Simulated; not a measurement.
# Na3W: candidate structures, part 3 of 3

Aim: relax 2 candidate structures of Na3W by the same steps and rank them by energy.

DFT PBE, scalar-relativistic, plane waves, PAW.

### 9 The relaxation (candidate B)

File input.yaml:

```yaml
crystal:
  lattice:
    - [-2.1825281797, 2.1825281797, 5.1008761817]
    - [2.1825281797, -2.1825281797, 5.1008761817]
    - [2.1825281797, 2.1825281797, -5.1008761817]
  atoms:
    - { symbol: Na, position: [0.5, 0.5, 0.0] }
    - { symbol: Na, position: [0.25, 0.75, 0.5] }
    - { symbol: Na, position: [0.75, 0.25, 0.5] }
    - { symbol: W, position: [0.0, 0.0, 0.0] }
basis:
  ecutwfc: 420
kpoints:
  mp_grid: { grid: [16, 16, 16] }
hamiltonian:
  xc: pbe
scf:
  occupations: { method: gaussian, width: 0.1 }
output:
  forces: true
  stress: true
  eigenvalues: true
relax:
  adjacent_minimum: "off"
  f_tol: 0.01
  max_steps: 80
  cell: { stress_tol: 0.05 }
```

Command:

```console
dft run input.yaml --threads 1 --pin off --max-ram 2560MiB --backend cpu --events-out ev --progress --plain --runs-dir out
```

The program printed:

```text
Warning: RAYON_NUM_THREADS=1 ignored (pool sized by the plan → 1); use --threads N
Engine: dft, aarch64-unknown-linux-gnu
Pseudopotentials: kind: paw
Pseudopotential: Na, paw, valence charge 9, recommended cutoff 420 eV (normal), Na.paw
Pseudopotential: W, paw, valence charge 14, recommended cutoff 420 eV (normal), W.paw
Functional definition: PBE
  parameter kappa = 0.804
  parameter beta = 0.06672455060314922
  exchange = pbe_x(kappa = kappa, mu = beta*pi^2/3)
  correlation = pbe_c(beta = beta)
Crystal: 4 atoms, lattice volume = 97.191 Å³
Basis set: ecut = 420 eV, 1921 PW (Γ), exchange–correlation on 80×80×80 points (8 copies of the dense FFT grid, shifted against one another)
Bands: 25, of which v1, the nominal top of the filled ones, is band 21 counted from 1 (20 counted from 0)
Symmetry: 16 space group operations
Space group: I4/mmm (ITA 139), of the structure as read, at distance tolerance 4.6e-5 Å
k-points: 349 of 4096
Non-local potential: Na, projectors of the file, l = 0: 3, l = 1: 2, l = 2: 1
Non-local potential: W, projectors of the file, l = 0: 3, l = 1: 2, l = 2: 2, l = 3: 1
PAW form: soft (Blöchl's): semilocal exchange-correlation on the pseudo side does not see the compensation charge
PAW one-centre angular grid: Na, 110 points (default); XC on 64 Gauss nodes
PAW one-centre angular grid: W, 590 points (default); XC on 64 Gauss nodes
Initial density: superposition of atomic densities (neutral atoms: chi_scale 0, normalization atom), corrected by the library's trained network
Initial wavefunctions: pseudopotential atomic-orbital guess
Functional: x = pbe(κ = 0.804, μ = 0.2195149727645171), c = pbe(β = 0.06672455060314922)
SCF iter   1: F=—  HF=-14837.629035 eV  |F-HF|=—  |Δ(HF+E_count)|=         —  Δρ=1.04e-2  dr2=1.26e-1  ethr=1.77e-3  ⟨swp⟩=4.8  Hψ=32587  notcnv=0
preconditioner: auto → Kerker (q_TF=auto, 2.363 Å⁻¹)  [metal: Δε(μ)=0.001 eV  Ē_g=2.513 eV  σ=0.100 eV  W_gap=0.01  n_scr=22 (ndim 8)  ℏωp=11.3 eV  f_vac=0.000  D(μ)=9.64/eV (n_scr^D=114)]
SCF iter   2: F=—  HF=-14837.610537 eV  |F-HF|=—  |Δ(HF+E_count)|=   1.85e-2  Δρ=2.74e-3  dr2=1.43e-2  ethr=3.07e-4  ⟨swp⟩=1.0  Hψ=11528  notcnv=0
SCF iter   3: F=—  HF=-14837.609265 eV  |F-HF|=—  |Δ(HF+E_count)|=   1.27e-3  Δρ=1.42e-3  dr2=5.04e-3  ethr=3.49e-5  ⟨swp⟩=1.4  Hψ=8880  notcnv=0
SCF iter   4: F=—  HF=-14837.608456 eV  |F-HF|=—  |Δ(HF+E_count)|=   8.10e-4  Δρ=4.52e-4  dr2=4.34e-4  ethr=1.23e-5  ⟨swp⟩=2.0  Hψ=10294  notcnv=0
SCF iter   5: F=—  HF=-14837.608352 eV  |F-HF|=—  |Δ(HF+E_count)|=   1.04e-4  Δρ=1.23e-4  dr2=2.99e-5  ethr=1.06e-6  ⟨swp⟩=2.0  Hψ=9956  notcnv=0
SCF iter   6: F=—  HF=-14837.608343 eV  |F-HF|=—  |Δ(HF+E_count)|=   9.07e-6  Δρ=6.34e-5  dr2=4.40e-6  ethr=7.30e-8  ⟨swp⟩=2.1  Hψ=13641  notcnv=0
SCF iter   7: F=—  HF=-14837.608341 eV  |F-HF|=—  |Δ(HF+E_count)|=   1.32e-6  Δρ=1.93e-5  dr2=5.48e-7  ethr=1.07e-8  ⟨swp⟩=2.0  Hψ=14999  notcnv=0
SCF iter   8: F=-14837.608341 eV  HF=-14837.608341 eV  |F-HF|=2.46e-9  |Δ(HF+E_count)|=   9.65e-8  Δρ=4.82e-6  dr2=2.52e-8  ethr=2.44e-10  ⟨swp⟩=6.0  Hψ=35048  notcnv=0
SCF 1 converged in 8 iterations: F = -14837.608341 eV  dr2 = 2.52e-8
relax step   1: F+E_penalty+E_count = -14837.60834136 eV  Δ(F+E_penalty+E_count) = +0.000e0 eV  max|allowed force component| = 3.253e-19 eV/Å  Δτ_max = 0.0000 Å  P = +0.140 GPa  Ω = 97.191 Å³  (8 SCF iters, dr2 threshold 1.00e-7 eV, accepted)
Crystal: 4 atoms, lattice volume = 97.536 Å³
Basis set: ecut = 420 eV, 1905 PW (Γ), exchange–correlation on 80×80×80 points (8 copies of the dense FFT grid, shifted against one another)
Initial density: handed on by an earlier stage of this run
Initial wavefunctions: those handed on with the density
iter 1 solved again at ethr=8.01e-7 eV; its pass at ethr=3.10e-3 eV (dr2=3.29e-4 eV) is discarded
SCF iter   1: F=—  HF=-14837.609458 eV  |F-HF|=—  |Δ(HF+E_count)|=         —  Δρ=4.16e-4  dr2=2.04e-4  ethr=8.01e-7  ⟨swp⟩=2.0  Hψ=39979  notcnv=0
preconditioner: auto → Kerker (q_TF=auto, 2.361 Å⁻¹)  [metal: Δε(μ)=0.001 eV  Ē_g=2.510 eV  σ=0.100 eV  W_gap=0.01  n_scr=22 (ndim 8)  ℏωp=11.3 eV  f_vac=0.000  D(μ)=10.65/eV (n_scr^D=130)]
SCF iter   2: F=—  HF=-14837.609425 eV  |F-HF|=—  |Δ(HF+E_count)|=   3.39e-5  Δρ=1.43e-4  dr2=3.99e-5  ethr=4.98e-7  ⟨swp⟩=1.7  Hψ=9154  notcnv=0
SCF iter   3: F=—  HF=-14837.609421 eV  |F-HF|=—  |Δ(HF+E_count)|=   3.80e-6  Δρ=6.89e-5  dr2=9.43e-6  ethr=9.73e-8  ⟨swp⟩=1.3  Hψ=8989  notcnv=0
SCF iter   4: F=—  HF=-14837.609420 eV  |F-HF|=—  |Δ(HF+E_count)|=   9.97e-7  Δρ=1.75e-5  dr2=6.47e-7  ethr=2.30e-8  ⟨swp⟩=2.0  Hψ=10165  notcnv=0
iter 5 did not close the SCF: its close was put off for the readings that it lacked (scf_convergence_deferred on its scf_iter line)
SCF iter   5: F=-14837.609420 eV  HF=-14837.609420 eV  |F-HF|=2.97e-8  |Δ(HF+E_count)|=   9.16e-8  Δρ=7.69e-6  dr2=5.57e-8  ethr=1.58e-9  ⟨swp⟩=2.0  Hψ=10317  notcnv=0
SCF iter   6: F=-14837.609420 eV  HF=-14837.609420 eV  |F-HF|=9.38e-9  |Δ(HF+E_count)|=   1.36e-8  Δρ=3.23e-6  dr2=1.14e-8  ethr=1.36e-10  ⟨swp⟩=1.7  Hψ=26282  notcnv=0
SCF 2 converged in 6 iterations: F = -14837.609420 eV  dr2 = 1.14e-8
relax step   2: F+E_penalty+E_count = -14837.60941965 eV  Δ(F+E_penalty+E_count) = -1.078e-3 eV  max|allowed force component| = 3.253e-19 eV/Å  Δτ_max = 0.0000 Å  P = +0.032 GPa  Ω = 97.536 Å³  energy of the carried Pulay correction = -1.881e-5 eV  (6 SCF iters, dr2 threshold 4.00e-7 eV, accepted)
Crystal: 4 atoms, lattice volume = 97.575 Å³
Basis set: ecut = 420 eV, 1897 PW (Γ), exchange–correlation on 80×80×80 points (8 copies of the dense FFT grid, shifted against one another)
iter 1 solved again at ethr=1.62e-6 eV; its pass at ethr=3.10e-3 eV (dr2=6.66e-4 eV) is discarded
SCF iter   1: F=—  HF=-14837.610336 eV  |F-HF|=—  |Δ(HF+E_count)|=         —  Δρ=9.54e-4  dr2=6.52e-4  ethr=1.62e-6  ⟨swp⟩=2.1  Hψ=45072  notcnv=0
preconditioner: auto → Kerker (q_TF=auto, 2.361 Å⁻¹)  [metal: Δε(μ)=0.000 eV  Ē_g=2.517 eV  σ=0.100 eV  W_gap=0.00  n_scr=22 (ndim 8)  ℏωp=11.3 eV  f_vac=0.000  D(μ)=10.30/eV (n_scr^D=122)]
SCF iter   2: F=—  HF=-14837.610240 eV  |F-HF|=—  |Δ(HF+E_count)|=   9.60e-5  Δρ=2.12e-4  dr2=2.05e-5  ethr=1.59e-6  ⟨swp⟩=1.1  Hψ=8754  notcnv=0
SCF iter   3: F=—  HF=-14837.610235 eV  |F-HF|=—  |Δ(HF+E_count)|=   4.63e-6  Δρ=1.21e-4  dr2=9.08e-6  ethr=4.99e-8  ⟨swp⟩=1.1  Hψ=8758  notcnv=0
SCF iter   4: F=—  HF=-14837.610238 eV  |F-HF|=—  |Δ(HF+E_count)|=   3.31e-6  Δρ=5.90e-5  dr2=2.47e-6  ethr=2.22e-8  ⟨swp⟩=1.2  Hψ=8787  notcnv=0
SCF iter   5: F=—  HF=-14837.610239 eV  |F-HF|=—  |Δ(HF+E_count)|=   8.23e-7  Δρ=1.34e-5  dr2=1.89e-7  ethr=6.04e-9  ⟨swp⟩=2.0  Hψ=10171  notcnv=0
SCF iter   6: F=-14837.610239 eV  HF=-14837.610239 eV  |F-HF|=1.49e-8  |Δ(HF+E_count)|=   1.30e-8  Δρ=2.64e-6  dr2=1.93e-8  ethr=3.19e-10  ⟨swp⟩=4.0  Hψ=26245  notcnv=0
SCF 3 converged in 6 iterations: F = -14837.610239 eV  dr2 = 1.93e-8
relax step   3: F+E_penalty+E_count = -14837.61023914 eV  Δ(F+E_penalty+E_count) = -8.195e-4 eV  max|allowed force component| = 2.168e-19 eV/Å  Δτ_max = 0.0000 Å  P = -0.016 GPa  Ω = 97.575 Å³  energy of the carried Pulay correction = -1.902e-5 eV  (6 SCF iters, dr2 threshold 1.31e-7 eV, accepted)
Basis set: ecut = 420 eV, 1897 PW (Γ), exchange–correlation on 90×90×90 points (8 copies of the dense FFT grid, shifted against one another)
Initial wavefunctions: pseudopotential atomic-orbital guess (no wavefunctions were taken with the density)
iter 1 solved again at ethr=1.29e-8 eV; its pass at ethr=3.10e-3 eV (dr2=5.30e-6 eV) is discarded
SCF iter   1: F=—  HF=-14837.609475 eV  |F-HF|=—  |Δ(HF+E_count)|=         —  Δρ=2.65e-4  dr2=1.64e-6  ethr=1.29e-8  ⟨swp⟩=3.7  Hψ=58440  notcnv=0
preconditioner: auto → Kerker (q_TF=auto, 2.361 Å⁻¹)  [metal: Δε(μ)=0.000 eV  Ē_g=2.517 eV  σ=0.100 eV  W_gap=0.00  n_scr=22 (ndim 8)  ℏωp=11.3 eV  f_vac=0.000  D(μ)=10.38/eV (n_scr^D=130)]
SCF iter   2: F=—  HF=-14837.610070 eV  |F-HF|=—  |Δ(HF+E_count)|=   5.94e-4  Δρ=1.34e-4  dr2=3.89e-7  ethr=4.00e-9  ⟨swp⟩=2.0  Hψ=11153  notcnv=0
SCF iter   3: F=—  HF=-14837.610254 eV  |F-HF|=—  |Δ(HF+E_count)|=   1.85e-4  Δρ=7.60e-6  dr2=3.97e-9  ethr=9.50e-10  ⟨swp⟩=2.0  Hψ=14507  notcnv=0
SCF iter   4: F=—  HF=-14837.610255 eV  |F-HF|=—  |Δ(HF+E_count)|=   5.74e-7  Δρ=8.23e-7  dr2=8.07e-10  ethr=9.68e-12  ⟨swp⟩=2.1  Hψ=12571  notcnv=0
SCF iter   5: F=—  HF=-14837.610255 eV  |F-HF|=—  |Δ(HF+E_count)|=  4.66e-10  Δρ=4.84e-7  dr2=2.41e-10  ethr=1.97e-12  ⟨swp⟩=2.0  Hψ=10270  notcnv=0
SCF iter   6: F=-14837.610255 eV  HF=-14837.610255 eV  |F-HF|=1.09e-11  |Δ(HF+E_count)|=  1.82e-11  Δρ=1.41e-7  dr2=2.74e-11  ethr=1.00e-12  ⟨swp⟩=3.1  Hψ=29951  notcnv=0
SCF 4 converged in 6 iterations: F = -14837.610255 eV  dr2 = 2.74e-11
relax step   4: F+E_penalty+E_count = -14837.61025487 eV  Δ(F+E_penalty+E_count) = -1.572e-5 eV  max|allowed force component| = 8.132e-20 eV/Å  Δτ_max = 0.0000 Å  P = -0.016 GPa  Ω = 97.575 Å³  stress off target by 1.70e-2 GPa  SCF on the basis re-selected at this cell (its energy is not comparable with the rows above)  (6 SCF iters)
basis re-selected at this cell: Δ(F+E_penalty+E_count) = -1.572e-5 eV, ΔP = -0.000 GPa vs the last step (what re-selecting the basis moved, of the pressure what is left beyond the Pulay correction that the steps carried, after the strain that the cell walked since its last selection, with what the two solves' SCF thresholds leave and, on support functions, any second-order correction that the steps lacked; it is no measure of the basis error at this ecutwfc). The dense FFT grid was sized anew with the basis: this SCF ran on 45×45×45 points, the steps before it on 40×40×40, so part of this shift can come from that change (see relax.cell in the input reference). This SCF's stress stands 1.70e-2 GPa from its target on what of the cell is left free (relax.cell.stress_tol is 5.00e-2 GPa) and its largest allowed force component is 8.13e-20 eV/Å (relax.f_tol is 1.00e-2 eV/Å): within both
SCF converged after 6 iterations
Free energy (F): -14837.610255 eV
Harris-Foulkes:  -14837.610255 eV  (|F-HF|=1.09e-11)
Internal energy: -14837.558367 eV  (E = F + TS)
E sigma→0 (E₀):  -14837.584311 eV
Entropy (-TS):   -0.051888 eV (-12.972 meV/atom)
Fermi energy:    5.674653 eV
--- Per-component energies (eV) ---
  E_band       = -892.652785
  E_kinetic    = 805.460746
  E_local      = -4954.793808  (includes V_loc(G=0)·N_el)
  E_nonlocal   = 352.346079
  E_hartree    = 1764.844508
  E_xc         = -377.488486
  E_vxc        = -380.671587  (∫ρ·V_xc dr)
  E_paw        = -9352.534572  (= ΣΔE_a)
  E_vpaw       = -244.683027  (= ΣTr[D̂ρ^β])
  E_aug_tail   = -0.000161  (compensation charges beyond the density's cutoff)
  E_ewald      = -3075.392672
  E_smearing   = -0.051888  (= −TS)
  E_closure    = 0.000000  (closes the sum)
  Σ components = -14837.610255   (vs F -14837.610255, Δ=0.00e0)
--- Forces (eV/Å), atoms counted from 1 ---
  atom   1  Na     0.00000000     0.00000000    -0.00000000
  atom   2  Na    -0.00000000     0.00000000     0.00000000
  atom   3  Na     0.00000000     0.00000000     0.00000000
  atom   4  W     -0.00000000     0.00000000     0.00000000
  max |Σ_I F_I| component: 1.08e-19 eV/Å
--- Stress (GPa, compression-positive) ---
       -0.016965       0.000000      -0.000000
        0.000000      -0.016965      -0.000000
        0.000000      -0.000000      -0.014181
  P = ⅓ Tr σ = -0.0160 GPa (-0.160 kbar)
--- Band table (eV; the first three rows and the last of 349) ---
  k-point 0: bands = ["-68.0880", "-46.4058", "-46.3885", "-45.8062", "-32.3443", "-32.3443", "-32.2172", "-18.4047", "-18.4047", "-18.3008", "-18.2952", "-18.2952", "-18.2677", "-17.7667", "-17.7308", "-17.7308", "1.0635", "4.9137", "4.9356", "5.7952", "5.7952", "6.0125", "6.9962", "9.0738", "10.2236"]
  k-point 1: bands = ["-68.0880", "-46.4055", "-46.3888", "-45.8062", "-32.3445", "-32.3445", "-32.2172", "-18.4055", "-18.4002", "-18.3002", "-18.3001", "-18.2948", "-18.2683", "-17.7667", "-17.7313", "-17.7309", "1.1332", "4.9395", "4.9724", "5.7382", "5.7581", "5.9794", "7.1002", "8.9536", "10.0075"]
  k-point 2: bands = ["-68.0879", "-46.4045", "-46.3897", "-45.8062", "-32.3449", "-32.3448", "-32.2171", "-18.4077", "-18.3872", "-18.3142", "-18.2981", "-18.2935", "-18.2700", "-17.7669", "-17.7326", "-17.7312", "1.3402", "5.0171", "5.0777", "5.6184", "5.6542", "5.8749", "7.3410", "8.6549", "9.5948"]
  k-point 348: bands = ["-68.0880", "-46.4058", "-46.3885", "-45.8063", "-32.3444", "-32.3444", "-32.2172", "-18.4050", "-18.4050", "-18.2992", "-18.2951", "-18.2951", "-18.2672", "-17.7703", "-17.7305", "-17.7305", "1.9787", "3.4819", "4.8370", "5.5407", "5.9436", "5.9436", "6.0311", "9.3295", "9.3295"]
--- Relaxed structure (3 steps of the walk, 3 accepted, 1 SCFs on fresh bases) ---
  F+E_penalty+E_count = -14837.61025487 eV   max|allowed force component| = 8.132e-20 eV/Å   (the final SCF, on the basis selected at the relaxed cell)
  cell:  # Å, volume = 97.5750 Å³
    - [-2.171314923600793, 2.171314923600793, 5.174079374288248]
    - [2.171314923600793, -2.171314923600793, 5.174079374288248]
    - [2.171314923600793, 2.171314923600793, -5.174079374288248]
  atoms:
    - { symbol: Na, position: [0.5, 0.5, 1.4988635077841655e-36] }
    - { symbol: Na, position: [0.25000000000000006, 0.75, 0.5] }
    - { symbol: Na, position: [0.75, 0.25000000000000006, 0.5] }
    - { symbol: W, position: [2.0681970336703943e-36, -1.5511477752527958e-36, 5.170492584175985e-37] }
```

It took 3.4 min on 1 thread of Arm Neoverse V1, shared host; peak memory 0.88 GiB.

The steps of the relaxation:

```csv
step,E - E(step 1) (eV/cell),largest force component (eV/Å),pressure (GPa),volume (Å³)
1,0.0000,0.0000,0.14,97.19
2,-0.0011,0.0000,0.03,97.54
3,-0.0019,0.0000,-0.02,97.58
4,-0.0019,0.0000,-0.02,97.58
```

Step 1 is the start. Step 4 repeats the geometry before it on a plane-wave basis chosen anew for that cell, so its energy need not be comparable with the rows above.

Lengths and angles in the start's conventional setting:

|  | before | after | change |
| --- | --- | --- | --- |
| a (Å) | 4.365 | 4.343 | -0.5 % |
| b (Å) | 4.365 | 4.343 | -0.5 % |
| c (Å) | 10.202 | 10.348 | +1.4 % |
| volume (Å³/atom) | 24.30 | 24.39 | +0.4 % |
| shortest distance (Å) | 3.087 | 3.071 | -0.5 % |
| space group (0.01 Å) | I4/mmm | I4/mmm | same |

The run keeps the 16 symmetry operations of the start, so it could not have lowered the symmetry.

### 10 What came out

What follows sums up all 3 parts.

Formation energies count from the elements, computed with the same settings in runs not shown here.

| candidate | start | space group at the end | atoms | volume (Å³/atom) | energy above the lowest (meV/atom) | gap on the mesh (eV) | formation energy (eV/atom) |
| --- | --- | --- | --- | --- | --- | --- | --- |
| A | Cu3Au (L1_2) type (Pm-3m, No. 221) | Pm-3m | 4 | 24.44 | 0.0 | 0.00 | +1.621 |
| B | TiAl3 (D0_22) type (I4/mmm, No. 139) | I4/mmm | 4 | 24.39 | 0.9 | 0.00 | +1.622 |

**Reading.** A and B end within 0.9 meV/atom of each other, too close to rank at this accuracy. The ranking holds among these candidates alone. The lowest formation energy here, +1.62 eV/atom, is positive, so the elements lie lower than the structures tried; another structure of the compound can lie lower. The runs treat W without spin-orbit coupling.
